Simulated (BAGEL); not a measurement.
**HF/3-21G (density fitting with qzvpp-jkfit) run of CH5BClP (SMILES CB(P)Cl)**

What is the vertical ionisation energy of CH5BClP at HF/3-21G (density fitting with qzvpp-jkfit)? 

The results are computed with BAGEL 1.2.2.

2 further runs of the same task are left out: 2 set aside as unsound or not needed.

### Step 1. The structure to begin with

The species is CH5BClP (9 atoms), meant as a singlet with charge 0. As SMILES, `CB(P)Cl`. Geometry: relaxed at GFN2-xTB. This is one conformer, not always the lowest.

Bond lengths: C1–B2 1.579 Å, B2–P3 1.903 Å, B2–Cl4 1.712 Å, C1–H5 1.091 Å, C1–H6 1.089 Å, C1–H7 1.087 Å, P3–H8 1.382 Å, P3–H9 1.381 Å. Some angles: C1–B2–P3 121.7°, C1–B2–Cl4 120.2°, P3–B2–Cl4 117.6°, B2–C1–H5 109.3°, B2–C1–H6 112.5°, B2–C1–H7 113.4°, B2–P3–H8 98.4°, B2–P3–H9 98.6°, H5–C1–H6 105.8°, H5–C1–H7 107.2°.

### Step 2. A single-point energy at HF/3-21G (density fitting with qzvpp-jkfit)

input.json

```json
{ "bagel": [

{
  "title": "molecule",
  "basis": "3-21g",
  "df_basis": "qzvpp-jkfit",
  "angstrom": true,
  "geometry": [
    { "atom": "C", "xyz": [      -0.104010,       1.173610,      -0.518770 ] },
    { "atom": "B", "xyz": [      -0.220220,      -0.393650,      -0.369930 ] },
    { "atom": "P", "xyz": [       0.906160,      -1.373220,       0.810870 ] },
    { "atom": "Cl", "xyz": [      -1.229290,      -1.287310,      -1.425480 ] },
    { "atom": "H", "xyz": [       0.849320,       1.422560,      -0.988050 ] },
    { "atom": "H", "xyz": [      -0.103370,       1.684690,       0.442660 ] },
    { "atom": "H", "xyz": [      -0.887940,       1.609040,      -1.133070 ] },
    { "atom": "H", "xyz": [      -0.025350,      -2.287020,       1.266340 ] },
    { "atom": "H", "xyz": [       0.814710,      -0.548720,       1.915420 ] }
  ]
},

{ "title": "hf" },

{ "title": "print", "file": "orbitals.molden", "orbitals": true }

]}
```

Run with:

```sh
$ BAGEL_NUM_THREADS=1 BAGEL input.json > input.out
```

Log:

```text
* using 1 threads per process

  ===============================================================
  ===============================================================

  *** Geometry ***

  { "atom" : "C", "xyz" : [     -0.196550,      2.217801,     -0.980333 ] },
  { "atom" : "B", "xyz" : [     -0.416155,     -0.743891,     -0.699066 ] },
  { "atom" : "P", "xyz" : [      1.712394,     -2.595010,      1.532322 ] },
  { "atom" : "Cl", "xyz" : [     -2.323021,     -2.432663,     -2.693767 ] },
  { "atom" : "H", "xyz" : [      1.604982,      2.688249,     -1.867144 ] },
  { "atom" : "H", "xyz" : [     -0.195341,      3.183603,      0.836506 ] },
  { "atom" : "H", "xyz" : [     -1.677963,      3.040645,     -2.141192 ] },
  { "atom" : "H", "xyz" : [     -0.047905,     -4.321841,      2.393036 ] },
  { "atom" : "H", "xyz" : [      1.539579,     -1.036931,      3.619619 ] },

  Number of auxiliary basis functions:      496

  Since a DF basis is specified, we compute 2- and 3-index integrals:
    o Being stored without compression. Storage requirement is 0.012 GB

  Number of basis functions:       54
  Number of electrons      :       48

    * METHOD: MOLECULE                             0.19

  *** RHF ***

  === Nuclear Repulsion ===
   185.1917277719

      * DIIS with orbital gradients will be used.

  === RHF iteration (3-21g) ===
      0       -861.35183362          0.01434908           0.05
      1       -861.41719247          0.00431606           0.05
      2       -861.42326284          0.00111601           0.05
      3       -861.42390098          0.00015860           0.05
      4       -861.42392328          0.00003925           0.05
      5       -861.42392469          0.00001118           0.05
      6       -861.42392480          0.00000363           0.05
      7       -861.42392481          0.00000113           0.05
      8       -861.42392481          0.00000044           0.05
      9       -861.42392481          0.00000017           0.05
     10       -861.42392481          0.00000004           0.05
     11       -861.42392481          0.00000002           0.05
     12       -861.42392481          0.00000001           0.05
    * SCF iteration converged.

    * Permanent dipole moment:
           (    0.022865,    -0.652303,    -0.500364) a.u.

    * METHOD: HF                                   0.77

    * METHOD: PRINT                                0.01

  ===============================================================
```

Run time: 1.1 s. Hardware: 1 thread of Arm Neoverse V2, shared host.

### Step 3. The doublet cation at the same level

calc.json

```json
{ "bagel" : [

{
  "title" : "molecule",
  "basis" : "3-21g",
  "df_basis" : "qzvpp-jkfit",
  "angstrom" : true,
  "geometry" : [
    { "atom" : "C", "xyz" : [   -0.104010,    1.173610,   -0.518770 ] },
    { "atom" : "B", "xyz" : [   -0.220220,   -0.393650,   -0.369930 ] },
    { "atom" : "P", "xyz" : [    0.906160,   -1.373220,    0.810870 ] },
    { "atom" : "Cl", "xyz" : [   -1.229290,   -1.287310,   -1.425480 ] },
    { "atom" : "H", "xyz" : [    0.849320,    1.422560,   -0.988050 ] },
    { "atom" : "H", "xyz" : [   -0.103370,    1.684690,    0.442660 ] },
    { "atom" : "H", "xyz" : [   -0.887940,    1.609040,   -1.133070 ] },
    { "atom" : "H", "xyz" : [   -0.025350,   -2.287020,    1.266340 ] },
    { "atom" : "H", "xyz" : [    0.814710,   -0.548720,    1.915420 ] }
  ]
},
{
  "title" : "uhf",
  "charge" : 1,
  "nopen" : 1
},
{
  "title" : "print",
  "file" : "orbitals.molden",
  "orbitals" : true
}

]}
```

Run with:

```sh
$ BAGEL_NUM_THREADS=1 BAGEL calc.json > calc.out
```

Log:

```text
* using 1 threads per process

  ===============================================================
  ===============================================================

  *** Geometry ***

  { "atom" : "C", "xyz" : [     -0.196550,      2.217801,     -0.980333 ] },
  { "atom" : "B", "xyz" : [     -0.416155,     -0.743891,     -0.699066 ] },
  { "atom" : "P", "xyz" : [      1.712394,     -2.595010,      1.532322 ] },
  { "atom" : "Cl", "xyz" : [     -2.323021,     -2.432663,     -2.693767 ] },
  { "atom" : "H", "xyz" : [      1.604982,      2.688249,     -1.867144 ] },
  { "atom" : "H", "xyz" : [     -0.195341,      3.183603,      0.836506 ] },
  { "atom" : "H", "xyz" : [     -1.677963,      3.040645,     -2.141192 ] },
  { "atom" : "H", "xyz" : [     -0.047905,     -4.321841,      2.393036 ] },
  { "atom" : "H", "xyz" : [      1.539579,     -1.036931,      3.619619 ] },

  Number of auxiliary basis functions:      496

  Since a DF basis is specified, we compute 2- and 3-index integrals:
    o Being stored without compression. Storage requirement is 0.012 GB

  Number of basis functions:       54
  Number of electrons      :       48

    * METHOD: MOLECULE                             0.18

  *** Open-shell HF ***

  === Nuclear Repulsion ===
   185.1917277719

      * DIIS with orbital gradients will be used.

  === UHF iteration (3-21g) ===
      0       -860.98537404          0.02975276           0.10
      1       -861.07381372          0.01125868           0.09
      2       -861.08647629          0.00485167           0.09
      3       -861.08967873          0.00142957           0.09
      4       -861.09109973          0.00080811           0.09
      5       -861.09168594          0.00057541           0.09
      6       -861.09213236          0.00028332           0.09
      7       -861.09223336          0.00013144           0.09
      8       -861.09225153          0.00003920           0.09
      9       -861.09225261          0.00001574           0.09
     10       -861.09225282          0.00000745           0.09
     11       -861.09225292          0.00000293           0.10
     12       -861.09225294          0.00000147           0.09
     13       -861.09225295          0.00000078           0.09
     14       -861.09225296          0.00000048           0.09
     15       -861.09225296          0.00000024           0.10
     16       -861.09225296          0.00000012           0.09
     17       -861.09225296          0.00000007           0.09
     18       -861.09225296          0.00000004           0.09
     19       -861.09225296          0.00000002           0.09
     20       -861.09225296          0.00000001           0.10
     21       -861.09225296          0.00000001           0.09
    * SCF iteration converged.

    * S^2 (UHF) is 0.7589

    * Permanent dipole moment:
           (   -1.552240,     0.193764,    -1.856649) a.u.

    * METHOD: UHF                                  2.20

    * METHOD: PRINT                                0.01

  ===============================================================
```

Wall time 2.6 s (1 thread of Arm Neoverse V2, shared host).

### Step 4. What came out

At HF/3-21G (density fitting with qzvpp-jkfit):

| quantity | value |
| --- | --- |
| singlet CH5BClP: total energy | -861.42392 Eh |
| singlet CH5BClP: dipole moment | 2.09 D |
| singlet CH5BClP: HOMO energy | -10.10 eV |
| singlet CH5BClP: LUMO energy | 2.37 eV |
| singlet CH5BClP: HOMO–LUMO gap | 12.48 eV |
| doublet cation: total energy | -861.09225 Eh |
| doublet cation: ⟨S²⟩ | 0.759 |
| vertical ionisation energy (to the doublet cation) | 9.025 eV |

What this shows: The vertical ionisation energy comes to 9.03 eV (208 kcal/mol). −ε(HOMO) before ionisation, 10.10 eV, is 1.08 eV above this ionisation energy.
